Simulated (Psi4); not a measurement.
# GaH3Cl− ([GaClH3]-) at QCISD/aug-cc-pVDZ

Aim: the energy difference between two shapes of GaH3Cl− ([GaClH3]-) at QCISD/aug-cc-pVDZ, from 2 runs. 

Program for the calculation: Psi4 1.11.

2 further runs of the same task are left out: 2 set aside as unsound or not needed.

## (1) The system as given

GaH3Cl−: 5 atoms, total charge -1, spin state singlet. As SMILES, `[H][Ga-]([H])([H])[Cl]`. Geometry: a GFN2-xTB relaxation, a rough one for these elements and not checked as a minimum.

Bond lengths: Ga1–Cl2 2.091 Å, Ga1–H3 1.572 Å, Ga1–H4 1.573 Å, Ga1–H5 1.572 Å. Angles: Cl2–Ga1–H3 109.8°, Cl2–Ga1–H4 109.1°, Cl2–Ga1–H5 109.3°, H3–Ga1–H4 109.5°, H3–Ga1–H5 109.7°, H4–Ga1–H5 109.4°.

## (2) The energy at QCISD/aug-cc-pVDZ

File clgah3.xyz:

```xyz
5
ClGaH3
Ga     0.002750    -0.000930    -0.104610
Cl     0.007540    -0.017830     1.986020
H      1.480820     0.011930    -0.640690
H     -0.748550     1.287050    -0.607140
H     -0.742550    -1.280220    -0.633580
```

File run.py:

```python
import psi4

psi4.set_memory(1600000000)
psi4.set_num_threads(1)
psi4.set_output_file('clgah3.out', False)

with open('clgah3.xyz') as f:
    atoms = ''.join(f.readlines()[2:])
molecule = psi4.geometry('-1 1\n' + atoms + 'symmetry c1')

options = {'freeze_core': True, 'scf_type': 'pk'}
psi4.set_options(options)

energy_value, wavefunction = psi4.energy('qcisd/aug-cc-pVDZ', return_wfn=True)
print(f'qcisd/aug-cc-pVDZ energy: {energy_value:.10f} Eh')
```

Launch:

```bash
python run.py
```

clgah3.out (excerpt; [...] marks lines left out):

```text
[...]
  Running in c1 symmetry.
[...]
  Nuclear repulsion =  174.280749122135518
[...]
  Multiplicity = 1
[...]
  Nalpha       = 26
  Nbeta        = 26
[...]
    Number of basis functions: 90
[...]
   @RHF iter   1: -2383.54248969076662   -3.45124e+00   1.43532e-02 DIIS/ADIIS
[...]
   @RHF iter  11: -2384.53240014407766   -1.36424e-12   2.05754e-09 DIIS
[...]
    Orbital Energies [Eh]
    ---------------------
    Doubly Occupied:
       1A   -378.644221     2A   -104.608157     3A    -47.991016
       4A    -42.319795     5A    -42.319337     6A    -42.319326
       7A    -10.338327     8A     -7.805446     9A     -7.803280
      10A     -7.803278    11A     -6.195109    12A     -4.289377
      13A     -4.285855    14A     -4.285852    15A     -1.005091
      16A     -0.993034    17A     -0.993011    18A     -0.986599
      19A     -0.986564    20A     -0.867616    21A     -0.418942
      22A     -0.281223    23A     -0.281154    24A     -0.276661
      25A     -0.195669    26A     -0.194930
[...]
  @RHF Final Energy: -2384.53240014407766
   => Energetics <=
    Nuclear Repulsion Energy =            174.2807491221355178
    One-Electron Energy =               -3680.6485608218627021
    Two-Electron Energy =                1121.8354115556489887
    Total Energy =                      -2384.5324001440781103
[...]
 Multipole Moments:
 ------------------------------------------------------------------------------------
     Multipole            Electronic (a.u.)      Nuclear  (a.u.)        Total (a.u.)
 ------------------------------------------------------------------------------------
 L = 1.  Multiply by 2.5417464519 to convert [e a0] to [Debye]
 Dipole X            :          0.0268569           -0.0152881            0.0115687
 Dipole Y            :         -0.0207167            0.0109330           -0.0097837
 Dipole Z            :          0.6297502           -0.2747621            0.3549881
 Magnitude           :                                                    0.3553113
[...]
      * MP2 total energy:                  -2384.806937907161
[...]
      * MP3 total energy:                  -2384.836413719283
[...]
      * QCISD total energy:                -2384.841799700566
[...]
```

Standard output:

```text
qcisd/aug-cc-pVDZ energy: -2384.8417997006 Eh
```

Wall time 21 s (1 thread of Intel Xeon 6975P-C (Granite Rapids), shared host); peak memory 0.63 GiB.

## (3) The distorted shape, same level

File job.json:

```json
{
 "schema_name": "qcschema_input",
 "schema_version": 1,
 "molecule": {
  "schema_name": "qcschema_molecule",
  "schema_version": 2,
  "symbols": ["Ga", "Cl", "H", "H", "H"],
  "geometry": [0.1540826, -0.01203378, -0.24852922, 0.0030349, 0.071477, 3.73687294, 2.75835952, 0.11325318, -1.28012504, -1.31202551, 2.51741377, -1.18678391, -1.49955815, -2.44992977, -1.21760345],
  "molecular_charge": -1,
  "molecular_multiplicity": 1,
  "fix_symmetry": "c1"
 },
 "driver": "energy",
 "model": {
  "method": "qcisd",
  "basis": "aug-cc-pVDZ"
 },
 "keywords": {
  "reference": "rhf",
  "freeze_core": true,
  "scf_type": "pk"
 }
}
```

Launch:

```bash
psi4 --qcschema job.json -n 1 --memory 1600MB
```

stdout (excerpt; [...] marks lines left out):

```text
[...]
  Running in c1 symmetry.
[...]
  Nuclear repulsion =  172.800313846976906
[...]
  Multiplicity = 1
[...]
  Nalpha       = 26
  Nbeta        = 26
[...]
    Number of basis functions: 90
[...]
   @RHF iter   1: -2383.53584041954218   -3.49513e+00   1.43285e-02 DIIS/ADIIS
[...]
   @RHF iter  11: -2384.53090519038233   -4.54747e-12   2.29991e-09 DIIS
[...]
    Orbital Energies [Eh]
    ---------------------
    Doubly Occupied:
       1A   -378.648426     2A   -104.608510     3A    -47.994978
       4A    -42.323840     5A    -42.323500     6A    -42.323075
       7A    -10.338182     8A     -7.805269     9A     -7.803184
      10A     -7.803171    11A     -6.198719    12A     -4.292841
      13A     -4.289710    14A     -4.289264    15A     -1.007160
      16A     -0.997406    17A     -0.995648    18A     -0.990502
      19A     -0.989814    20A     -0.866540    21A     -0.418732
      22A     -0.283786    23A     -0.278167    24A     -0.275260
      25A     -0.203488    26A     -0.186637
[...]
  @RHF Final Energy: -2384.53090519038233
   => Energetics <=
    Nuclear Repulsion Energy =            172.8003138469769056
    One-Electron Energy =               -3677.5908222644748093
    Two-Electron Energy =                1120.2596032271155764
    Total Energy =                      -2384.5309051903823274
[...]
 Multipole Moments:
 ------------------------------------------------------------------------------------
     Multipole            Electronic (a.u.)      Nuclear  (a.u.)        Total (a.u.)
 ------------------------------------------------------------------------------------
 L = 1.  Multiply by 2.5417464519 to convert [e a0] to [Debye]
 Dipole X            :          0.6257198           -0.3159728            0.3097470
 Dipole Y            :         -0.2275447            0.1393040           -0.0882407
 Dipole Z            :          0.5745056           -0.2515336            0.3229719
 Magnitude           :                                                    0.4561146
[...]
      * MP2 total energy:                  -2384.805366918360
[...]
      * MP3 total energy:                  -2384.834942539944
[...]
      * QCISD total energy:                -2384.840393014034
[...]
```

The result, in JSON:

```text
{
 "driver": "energy",
 "model": {
  "method": "qcisd",
  "basis": "aug-cc-pVDZ"
 },
 "success": true,
 "return_result": -2384.8403930140344,
 "properties": {
  "calcinfo_nbasis": 90,
  "calcinfo_nmo": 90,
  "calcinfo_nalpha": 26,
  "calcinfo_nbeta": 26,
  "calcinfo_natom": 5,
  "nuclear_repulsion_energy": 172.8003138469769,
  "return_energy": -2384.8403930140344,
  "scf_one_electron_energy": -3677.590822264475,
  "scf_two_electron_energy": 1120.2596032271156,
  "scf_dipole_moment": [0.3097470391921511, -0.08824071884944534, 0.3229719339970978],
  "scf_total_energy": -2384.5309051903823,
  "scf_iterations": 11,
  "mp2_same_spin_correlation_energy": -0.06376088432896959,
  "mp2_opposite_spin_correlation_energy": -0.21070084364842664,
  "mp2_singles_energy": 0.0,
  "mp2_doubles_energy": -0.2744617279773962,
  "mp2_correlation_energy": -0.2744617279773962,
  "mp2_total_energy": -2384.8053669183596
 }
}
```

It took 20 s on 1 thread of Intel Xeon 6975P-C (Granite Rapids), shared host; peak memory 0.63 GiB.

## (4) Outcome

Level: QCISD/aug-cc-pVDZ, 14 core orbitals frozen.

| quantity | value |
| --- | --- |
| first shape: total energy | -2384.84180 Eh |
| first shape: HOMO energy (Hartree–Fock orbitals) | -5.30 eV |
| first shape: LUMO energy (Hartree–Fock orbitals) | 3.46 eV |
| first shape: HOMO–LUMO gap (to an unbound level, set by the basis) | 8.76 eV |
| first shape: correlation energy (14 core orbitals frozen) | -309.4 mEh |
| first shape: T1 diagnostic | 0.008 |
| distorted shape: total energy | -2384.84039 Eh |
| distorted shape: HOMO energy (Hartree–Fock orbitals) | -5.08 eV |
| distorted shape: LUMO energy (Hartree–Fock orbitals) | 3.44 eV |
| distorted shape: HOMO–LUMO gap (to an unbound level, set by the basis) | 8.52 eV |
| distorted shape: correlation energy (14 core orbitals frozen) | -309.5 mEh |
| distorted shape: T1 diagnostic | 0.008 |
| energy change with the atoms displaced | 0.038 eV |

What this shows: With the atoms displaced the energy rises by 0.04 eV (0.9 kcal/mol). The first shape isn't relaxed at this level, so the change isn't measured from a minimum.
